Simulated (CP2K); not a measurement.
# BLYP-D3(BJ)/DZVP-MOLOPT-SR-GTH (core potential) run of SiH3Br (SMILES [SiH3]Br)

Aim: the energy change on altering one bond length of SiH3Br at BLYP-D3(BJ)/DZVP-MOLOPT-SR-GTH (core potential), from 2 runs. 

The results are computed with CP2K 2026.2.

3 further runs of the same task are left out: 1 that didn't finish, 2 set aside as unsound or not needed.

### Step 1. The structure to begin with

SiH3Br has 5 atoms, charge 0, and is taken as a singlet. SMILES: `[SiH3]Br`. Geometry: relaxed at PBE0-D4/def2-TZVP.

Bond lengths: Si1–Br2 2.219 Å, Si1–H3 1.481 Å, Si1–H4 1.481 Å, Si1–H5 1.481 Å. Angles: Br2–Si1–H3 108.4°, Br2–Si1–H4 108.4°, Br2–Si1–H5 108.4°, H3–Si1–H4 110.5°, H3–Si1–H5 110.5°, H4–Si1–H5 110.5°.

### Step 2. A single-point energy at BLYP-D3(BJ)/DZVP-MOLOPT-SR-GTH (core potential)

molecule.xyz

```xyz
5

Si    -0.147420     0.056100    -0.043220
Br     1.853020    -0.705130     0.543250
H     -1.064550    -0.105170     1.107850
H     -0.625550    -0.731350    -1.202270
H     -0.015510     1.485560    -0.405610
```

job.inp

```
&FORCE_EVAL
  METHOD QUICKSTEP
  &DFT
    BASIS_SET_FILE_NAME BASIS_MOLOPT
    POTENTIAL_FILE_NAME GTH_POTENTIALS
    ! Quickstep
    &QS
      METHOD GPW
      EPS_DEFAULT 1.0E-10
    &END QS
    ! plane-wave cutoff in Ry
    &MGRID
      CUTOFF 400
      REL_CUTOFF 50
      NGRIDS 4
    &END MGRID
    &POISSON
      PERIODIC NONE
      POISSON_SOLVER MULTIPOLE
    &END POISSON
    ! self-consistent field
    &SCF
      SCF_GUESS ATOMIC
      EPS_SCF 1.0E-06
      MAX_SCF 100
      ADDED_MOS 5
      &DIAGONALIZATION
        ALGORITHM STANDARD
      &END DIAGONALIZATION
      &MIXING
        METHOD PULAY_MIXING
        ALPHA 0.4
        NBUFFER 8
      &END MIXING
    &END SCF
    &XC
      &XC_FUNCTIONAL BLYP
      &END XC_FUNCTIONAL
      &VDW_POTENTIAL
        POTENTIAL_TYPE PAIR_POTENTIAL
        &PAIR_POTENTIAL
          TYPE DFTD3(BJ)
          PARAMETER_FILE_NAME dftd3.dat
          REFERENCE_FUNCTIONAL BLYP
          R_CUTOFF 15
        &END PAIR_POTENTIAL
      &END VDW_POTENTIAL
    &END XC
    ! extra output
    &PRINT
      &MOMENTS
        PERIODIC F
        REFERENCE COM
        MAX_MOMENT 1
      &END MOMENTS
      &MO ON
        ENERGIES T
        OCCUPATION_NUMBERS T
        NDIGITS 6
        &EACH
          QS_SCF 0
        &END EACH
        ADD_LAST NUMERIC
      &END MO
      &HIRSHFELD OFF
      &END HIRSHFELD
    &END PRINT
  &END DFT
  &SUBSYS
    &CELL
      ABC 9.9 9.2 9.3
      PERIODIC NONE
    &END CELL
    &TOPOLOGY
      COORD_FILE_NAME molecule.xyz
      COORD_FILE_FORMAT XYZ
      &CENTER_COORDINATES
      &END CENTER_COORDINATES
    &END TOPOLOGY
    &KIND Si
      BASIS_SET DZVP-MOLOPT-SR-GTH-q4
      POTENTIAL GTH-BLYP-q4
    &END KIND
    &KIND Br
      BASIS_SET DZVP-MOLOPT-SR-GTH-q7
      POTENTIAL GTH-BLYP-q7
    &END KIND
    &KIND H
      BASIS_SET DZVP-MOLOPT-SR-GTH-q1
      POTENTIAL GTH-BLYP-q1
    &END KIND
  &END SUBSYS
&END FORCE_EVAL

&GLOBAL
  PROJECT job
  RUN_TYPE ENERGY
  PRINT_LEVEL MEDIUM
&END GLOBAL
```

The run is started by

```
OMP_NUM_THREADS=1 cp2k.psmp -i job.inp > job.out 2>&1
```

What it wrote:

```text
CP2K| version string:                                       CP2K version 2026.2
[...]
 GLOBAL| Method name                                                        CP2K
[...]
 GLOBAL| Run type                                                         ENERGY
[...]
 DFT| Spin restricted Kohn-Sham (RKS) calculation                            RKS
 DFT| Multiplicity                                                             1
[...]
 DFT| Charge                                                                   0
[...]
 FUNCTIONAL| BECKE88:
 FUNCTIONAL| LYP:
[...]
 QS| Method:                                                                 GPW
[...]
 QS| Density cutoff [a.u.]:                                                200.0
[...]
 QS| Relative density cutoff [a.u.]:                                        25.0
[...]
                             - Atoms:                                          5
[...]
                             - Spherical basis functions:                     41
[...]
 Number of electrons:                                                         14
[...]
     1 NoMix/Diag. 0.40E+00    0.7     1.20015289       -18.6476439277 -1.86E+01
[...]
    13 Pulay/Diag. 0.40E+00    0.8     0.00000066       -19.0666995422 -1.52E-06
  *** SCF run converged in    13 steps ***
[...]
  Overlap energy of the core charge distribution:               0.00000003242786
  Self energy of the core charge distribution:                -42.13470389858927
  Core Hamiltonian energy:                                      9.88434861565277
  Hartree energy:                                              17.99198576751654
  Exchange-correlation energy:                                 -4.80095314273295
  Dispersion energy:                                           -0.00737691643228
  Total energy:                                               -19.06669954215734
[...]
                     Mulliken Population Analysis
 #  Atom  Element  Kind  Atomic population                           Net charge
       1     Si       1          3.897738                              0.102262
       2     Br       2          7.218163                             -0.218163
       3     H        3          0.961603                              0.038397
       4     H        3          0.961508                              0.038492
       5     H        3          0.960989                              0.039011
 # Total charge                             14.000000                  0.000000
[...]
  Dipole moment [Debye]
    X= -0.1255093E+01 Y=  0.4898115E+00 Z= -0.3728572E+00  Total=      1.3979256
 ENERGY| Total FORCE_EVAL ( QS ) energy [hartree]            -19.066699542157341
[...]
```

Wall time 11 s (1 thread of Arm Neoverse V2, shared host); peak memory 1.2 GiB.

### Step 3. The distorted shape at the same level

run.inp

```
&GLOBAL
   PROJECT run
   RUN_TYPE ENERGY
   PRINT_LEVEL MEDIUM
&END
&FORCE_EVAL
   METHOD QUICKSTEP
   &DFT
      BASIS_SET_FILE_NAME BASIS_MOLOPT
      POTENTIAL_FILE_NAME GTH_POTENTIALS
      ! Quickstep
      &QS
         METHOD GPW
         EPS_DEFAULT 1.0E-10
      &END
      &MGRID
         CUTOFF 400
         REL_CUTOFF 50
         NGRIDS 4
      &END
      &POISSON
         PERIODIC NONE
         POISSON_SOLVER MULTIPOLE
      &END
      &SCF
         SCF_GUESS ATOMIC
         EPS_SCF 1.0E-06
         MAX_SCF 40
         &OT
            MINIMIZER DIIS
            PRECONDITIONER FULL_ALL
         &END
         &OUTER_SCF
            EPS_SCF 1.0E-06
            MAX_SCF 10
         &END
      &END
      ! exchange and correlation
      &XC
         &XC_FUNCTIONAL BLYP
         &END
         &VDW_POTENTIAL
            POTENTIAL_TYPE PAIR_POTENTIAL
            &PAIR_POTENTIAL
               TYPE DFTD3(BJ)
               PARAMETER_FILE_NAME dftd3.dat
               REFERENCE_FUNCTIONAL BLYP
               R_CUTOFF 15
            &END
         &END
      &END
      ! extra output
      &PRINT
         &MOMENTS
            PERIODIC F
            REFERENCE COM
            MAX_MOMENT 1
         &END
         &MO_CUBES
            NLUMO 1
            NHOMO -1
            WRITE_CUBE F
         &END
         &HIRSHFELD OFF
         &END
      &END
   &END
   ! atoms, cell and kinds
   &SUBSYS
      &CELL
         ABC 9.9 9.5 9.7
         PERIODIC NONE
      &END
      &COORD
         Si    -0.003994     0.292314     0.304465
         Br     1.996446    -0.468916     0.890935
         H     -0.921124     0.131044     1.455535
         H     -0.625550    -0.731350    -1.202270
         H      0.127916     1.721774    -0.057925
      &END
      &TOPOLOGY
         &CENTER_COORDINATES
         &END
      &END
      &KIND Si
         BASIS_SET DZVP-MOLOPT-SR-GTH-q4
         POTENTIAL GTH-BLYP-q4
      &END
      &KIND Br
         BASIS_SET DZVP-MOLOPT-SR-GTH-q7
         POTENTIAL GTH-BLYP-q7
      &END
      &KIND H
         BASIS_SET DZVP-MOLOPT-SR-GTH-q1
         POTENTIAL GTH-BLYP-q1
      &END
   &END
&END
```

The run is started by

```
OMP_NUM_THREADS=1 cp2k.psmp -i run.inp > run.out 2>&1
```

What it wrote:

```text
CP2K| version string:                                       CP2K version 2026.2
[...]
 GLOBAL| Method name                                                        CP2K
[...]
 GLOBAL| Run type                                                         ENERGY
[...]
 DFT| Spin restricted Kohn-Sham (RKS) calculation                            RKS
 DFT| Multiplicity                                                             1
[...]
 DFT| Charge                                                                   0
[...]
 FUNCTIONAL| BECKE88:
 FUNCTIONAL| LYP:
[...]
 QS| Method:                                                                 GPW
[...]
 QS| Density cutoff [a.u.]:                                                200.0
[...]
 QS| Relative density cutoff [a.u.]:                                        25.0
[...]
                             - Atoms:                                          5
[...]
                             - Spherical basis functions:                     41
[...]
 Number of electrons:                                                         14
[...]
     1 OT DIIS     0.15E+00    0.7     0.28979042       -18.0504983421 -1.81E+01
[...]
    26 OT DIIS     0.15E+00    0.7     0.00000065       -19.0278044066 -6.91E-12
  *** SCF run converged in    26 steps ***
[...]
  Overlap energy of the core charge distribution:               0.00000002229481
  Self energy of the core charge distribution:                -42.13470389858927
  Core Hamiltonian energy:                                      9.74566416995786
  Hartree energy:                                              18.10127096497905
  Exchange-correlation energy:                                 -4.73144432312973
  Dispersion energy:                                           -0.00859134210819
  Total energy:                                               -19.02780440659546
[...]
                     Mulliken Population Analysis
 #  Atom  Element  Kind  Atomic population                           Net charge
       1     Si       1          4.017036                             -0.017036
       2     Br       2          7.204122                             -0.204122
       3     H        3          0.952428                              0.047572
       4     H        3          0.874515                              0.125485
       5     H        3          0.951899                              0.048101
 # Total charge                             14.000000                 -0.000000
[...]
  Dipole moment [Debye]
    X= -0.1130391E+01 Y=  0.4940410E+00 Z= -0.2793886E+00  Total=      1.2648784
[...]
 HOMO - LUMO gap [eV] :    5.742399
 ENERGY| Total FORCE_EVAL ( QS ) energy [hartree]            -19.027804406595461
[...]
```

Wall time 20 s (1 thread of Arm Neoverse V2, shared host); peak memory 0.75 GiB.

### Step 4. Results

At BLYP-D3(BJ)/DZVP-MOLOPT-SR-GTH (core potential):

```
                                                          quantity          value
                                         first shape: total energy   -19.06670 Eh
                                        first shape: dipole moment         1.40 D
                                          first shape: HOMO energy       -6.89 eV
                                          first shape: LUMO energy       -0.91 eV
                                        first shape: HOMO–LUMO gap        5.98 eV
                                    first shape: dispersion energy  -19.37 kJ/mol
                                     distorted shape: total energy   -19.02780 Eh
                                    distorted shape: dipole moment         1.26 D
                                      distorted shape: HOMO energy       -6.72 eV
                                      distorted shape: LUMO energy       -0.98 eV
                                    distorted shape: HOMO–LUMO gap        5.74 eV
                                distorted shape: dispersion energy  -22.56 kJ/mol
energy change with the Si1–H4 bond stretched from 1.481 to 1.925 Å       1.058 eV
```

In words: With the Si1–H4 bond stretched from 1.481 to 1.925 Å the energy rises by 1.06 eV (102 kJ/mol). The first shape isn't relaxed at this level, so the change isn't measured from a minimum.
